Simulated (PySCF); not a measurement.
# C₅H₇NS: a tour of settings, part 2 of 2

PySCF 2.14.0. Atoms count from 0. The steps go on from the part before.

## (6) Indirect couplings: WP04/6-311+G(2d,p)

The job: settings as JSON, then the geometry in Å.

```
{"job": {"kind": "j", "xc": "WP04", "basis": "6-311+G(2d,p)", "grid": 4, "scf": {"conv": 1e-06}}, "charge": 0, "multiplicity": 1}
N      3.048877     1.143721    -0.158051
C      2.150929     0.487659    -0.420070
C      1.005964    -0.331431    -0.729681
C     -0.042843    -0.232451     0.380856
C     -0.713188     1.137960     0.521154
S     -2.382707     0.391887     0.639497
C     -1.332238    -1.017157     0.116695
H      1.337960    -1.368037    -0.839901
H      0.583401     0.003384    -1.682179
H      0.406193    -0.537834     1.329891
H     -0.636827     1.760956    -0.368867
H     -0.440248     1.716053     1.399766
H     -1.483278    -1.906852     0.722701
H     -1.502674    -1.248331    -0.933978
```

With the program's defaults for keys left out, this is: WP04/6-311+G(2d,p) indirect spin-spin coupling, non-relativistic, gas phase.

The program printed:

```text
final grid: 309568 points
cycle   1  E = -657.5718059905  dE =  7.996e-01  |g| = 7.140e-01  |ddm| = 4.780e+00
cycle   2  E = -657.2369119765  dE =  3.349e-01  |g| = 1.390e+00  |ddm| = 2.691e+00
cycle   3  E = -657.6636494868  dE = -4.267e-01  |g| = 3.489e-01  |ddm| = 1.715e+00
cycle   4  E = -657.6904879928  dE = -2.684e-02  |g| = 6.419e-02  |ddm| = 4.323e-01
cycle   5  E = -657.6911504842  dE = -6.625e-04  |g| = 3.855e-02  |ddm| = 2.287e-01
cycle   6  E = -657.6915189057  dE = -3.684e-04  |g| = 6.314e-03  |ddm| = 8.699e-02
cycle   7  E = -657.6915280527  dE = -9.147e-06  |g| = 1.351e-03  |ddm| = 9.316e-03
cycle   8  E = -657.6915284504  dE = -3.977e-07  |g| = 4.148e-04  |ddm| = 2.250e-03
converged SCF energy = -657.6915284504

Indirect spin-spin couplings (Hz)
  i      j    bonds     total        FC       PSO       DSO        SD
  0 N    1 C    1    -13.903    -7.027    -0.172    -0.005    -6.700
  0 N    2 C    2      3.189     2.889     0.347     0.068    -0.115
  0 N    3 C    3     -0.353    -0.356     0.030     0.021    -0.048
  0 N    7 H    3     -0.896    -0.760    -0.400     0.206     0.057
  0 N    8 H    3     -0.874    -0.740    -0.395     0.201     0.060
  1 C    2 C    1     63.870    65.412    -1.806     0.264         -
  1 C    3 C    2     -2.970    -2.934    -0.117     0.082         -
  1 C    4 C    3      1.504     1.485    -0.041     0.060         -
  1 C    6 C    3      7.673     7.669     0.038    -0.034         -
  1 C    7 H    2    -11.164   -11.088    -0.073    -0.004         -
  1 C    8 H    2    -10.404   -10.335    -0.087     0.017         -
  1 C    9 H    3      2.787     2.704    -0.148     0.230         -
  1 C   10 H    4     -0.182    -0.262    -0.172     0.251         -
  1 C   11 H    4     -0.157    -0.181    -0.080     0.104         -
  1 C   13 H    4     -0.159    -0.179     0.156    -0.136         -
  2 C    3 C    1     31.371    31.579    -0.478     0.270         -
  2 C    4 C    2     -1.526    -1.396    -0.167     0.038         -
  2 C    5 S    3     -0.565    -0.511    -0.039    -0.015         -
  2 C    6 C    2      0.260     0.349    -0.130     0.041         -
  2 C    7 H    1    138.329   136.635     0.788     0.907         -
  2 C    8 H    1    142.182   140.525     0.713     0.944         -
  2 C    9 H    2     -2.953    -2.925    -0.012    -0.016         -
  2 C   10 H    3      6.268     6.209    -0.159     0.218         -
  2 C   11 H    3      1.669     1.716     0.168    -0.215         -
  2 C   12 H    3      1.816     1.848     0.156    -0.187         -
  2 C   13 H    3      6.517     6.432    -0.150     0.235         -
  3 C    4 C    1     31.297    30.481     0.537     0.279         -
  3 C    5 S    2      2.117     2.417    -0.308     0.008         -
  3 C    6 C    1     30.530    29.729     0.526     0.275         -
  3 C    7 H    2     -5.283    -5.329     0.027     0.020         -
  3 C    8 H    2     -5.678    -5.741     0.031     0.032         -
  3 C    9 H    1    143.454   141.974     0.312     1.168         -
  3 C   10 H    2     -3.974    -4.194     0.237    -0.016         -
  3 C   11 H    2     -4.364    -4.492     0.188    -0.060         -
  3 C   12 H    2     -4.113    -4.243     0.204    -0.074         -
  3 C   13 H    2     -3.877    -4.094     0.250    -0.033         -
  4 C    5 S    1     -8.068   -12.127     4.020     0.039         -
  4 C    6 C    2     -6.257    -6.084    -0.230     0.057         -
  4 C    7 H    3     10.244    10.318     0.300    -0.374         -
  4 C    8 H    3      2.975     2.928    -0.095     0.142         -
  4 C    9 H    2     -4.276    -4.404     0.123     0.004         -
  4 C   10 H    1    149.074   147.826     0.251     0.997         -
  4 C   11 H    1    152.768   151.609     0.221     0.938         -
  4 C   12 H    3      6.271     6.423     0.267    -0.420         -
  4 C   13 H    3      0.431     0.530     0.099    -0.198         -
  5 S    6 C    1     -8.358   -12.342     3.947     0.038         -
  5 S    9 H    3     -0.230    -0.210     0.044    -0.064         -
  5 S   10 H    2      2.147     1.790     0.402    -0.045         -
  5 S   11 H    2      3.302     2.877     0.481    -0.057         -
  5 S   12 H    2      3.259     2.819     0.498    -0.058         -
  5 S   13 H    2      2.151     1.776     0.421    -0.047         -
  6 C    7 H    3      2.916     2.870    -0.057     0.103         -
  6 C    8 H    3      2.189     2.144    -0.075     0.120         -
  6 C    9 H    2     -4.383    -4.504     0.132    -0.012         -
  6 C   10 H    3      0.426     0.521     0.102    -0.196         -
  6 C   11 H    3      6.469     6.619     0.271    -0.420         -
  6 C   12 H    1    151.404   150.206     0.285     0.913         -
  6 C   13 H    1    148.019   146.743     0.311     0.966         -
  7 H    8 H    2    -18.256   -18.121     1.965    -2.100         -
  7 H    9 H    3      3.201     3.179     0.153    -0.130         -
  7 H   10 H    4     -0.410    -0.240     1.279    -1.449         -
  7 H   11 H    4     -0.261    -0.050     1.413    -1.624         -
  7 H   12 H    4     -0.156    -0.183     0.018     0.010         -
  7 H   13 H    4     -0.254    -0.400    -0.466     0.613         -
  8 H    9 H    3     11.705    12.071     2.253    -2.619         -
  8 H   11 H    4     -0.379    -0.218     1.101    -1.262         -
  8 H   12 H    4     -0.352    -0.197     1.119    -1.274         -
  9 H   10 H    3      7.654     7.957     2.006    -2.309         -
  9 H   11 H    3      8.716     8.509    -0.370     0.577         -
  9 H   12 H    3      8.814     8.619    -0.320     0.516         -
  9 H   13 H    3      7.737     8.046     2.031    -2.340         -
 10 H   11 H    2    -11.393   -11.392     2.077    -2.078         -
 10 H   12 H    4     -0.661    -0.217     1.799    -2.243         -
 10 H   13 H    4     -0.633    -0.561     0.186    -0.258         -
 11 H   12 H    4      0.349     0.667     1.281    -1.599         -
 11 H   13 H    4     -0.632    -0.187     1.802    -2.247         -
 12 H   13 H    2    -10.764   -10.751     2.189    -2.202         -
```

It took 93 s on 1 thread of Arm Neoverse N1, shared host; peak memory 0.92 GiB.

This basis has no tight s functions, so the Fermi-contact terms are rough.

This run: J(C4,H11) 152.1 Hz, J(C4,H10) 148.5 Hz, J(C3,H9) 143.5 Hz (means over like pairs).

## (7) Run by run: spin-spin couplings

Couplings (Hz), each a mean over the pairs like the one named, with basis size and wall time:

| run | C3–H9 | C4–H11 | C4–H10 | C2–H7 | C1–C2 | C3–C4 | C2–C3 | functions | time |
| --- | --- | --- | --- | --- | --- | --- | --- | --- | --- |
| B3LYP/MINI | 79.2 | 78.8 | 78.1 | 74.4 | 35.5 | 22.9 | 20.9 | 46 | 7.7 s |
| WP04/6-311+G(2d,p) | 143.5 | 152.1 | 148.5 | 140.3 | 63.9 | 30.9 | 31.4 | 239 | 93 s |

## (8) Summary of results

What follows sums up all 2 parts.

| quantity | value |
| --- | --- |
| 13C shifts against TMS (PBE0/pcSseg-1, means over atoms taken as alike) | 121.7, 37.3, 35.6, 25.5 ppm |
| 1H shifts against TMS (PBE0/pcSseg-1, means over atoms taken as alike) | 3.45, 3.27, 3.21, 2.22 ppm |
| 15N shifts against NH3 (PBE0/pcSseg-1) | 301.3 ppm |
| 33S shifts against CS2 (PBE0/pcSseg-1) | -54 ppm |
| lowest singlet (PBE0/def2-SVPD) | 4.63 eV (268 nm), f = 0.000 |
| brightest single state of those computed | state 4, 6.32 eV, f = 0.032 |
| lowest triplet | 4.12 eV |
| largest coupling of the table (B3LYP/MINI) | 1J(C,H) C3–H9, 79.2 Hz |
| range of J(C3,H9), mean over like pairs | 79.2 to 143.5 Hz |
| property runs in this session | 5, of which 1 failed and 1 gave unsound results |

In words: Single values in the summary come from the first run of each kind that ended normally (PBE0/pcSseg-1; PBE0/def2-SVPD; B3LYP/MINI), which need not be the best level. A minimal basis gives no usable values, so read them as a test of settings alone. The most deshielded carbon is C1 (nitrile carbon), at 121.7 ppm: C≡N carbons fall here, among the sp2 signals but without a proton. At PBE0/pcSseg-1: The largest span, 635 ppm, is at S5, where the paramagnetic term is -496 ppm. The first singlet state (HOMO→LUMO 0.97) lies at 4.63 eV and is dark; of the 6 states computed, the strongest absorption comes from state 4 at 6.32 eV. The lowest triplet lies 0.51 eV below the lowest singlet (triplets in Tamm-Dancoff, singlets in full TDDFT). In the run at B3LYP/MINI, the largest coupling of the table is C3–H9, 79.2 Hz, of which the Fermi-contact term gives 77.9 Hz. Couplings across rotatable bonds belong to this one conformer; where others are populated, the observed values are averages, and the simulated multiplets take (2 J gauche + J anti)/3 across rotating chain bonds. The coupling C3–H9, as a mean over pairs of its kind, runs from 79.2 Hz (B3LYP/MINI) to 143.5 Hz (WP04/6-311+G(2d,p)). Couplings from bases without tight functions are rough.
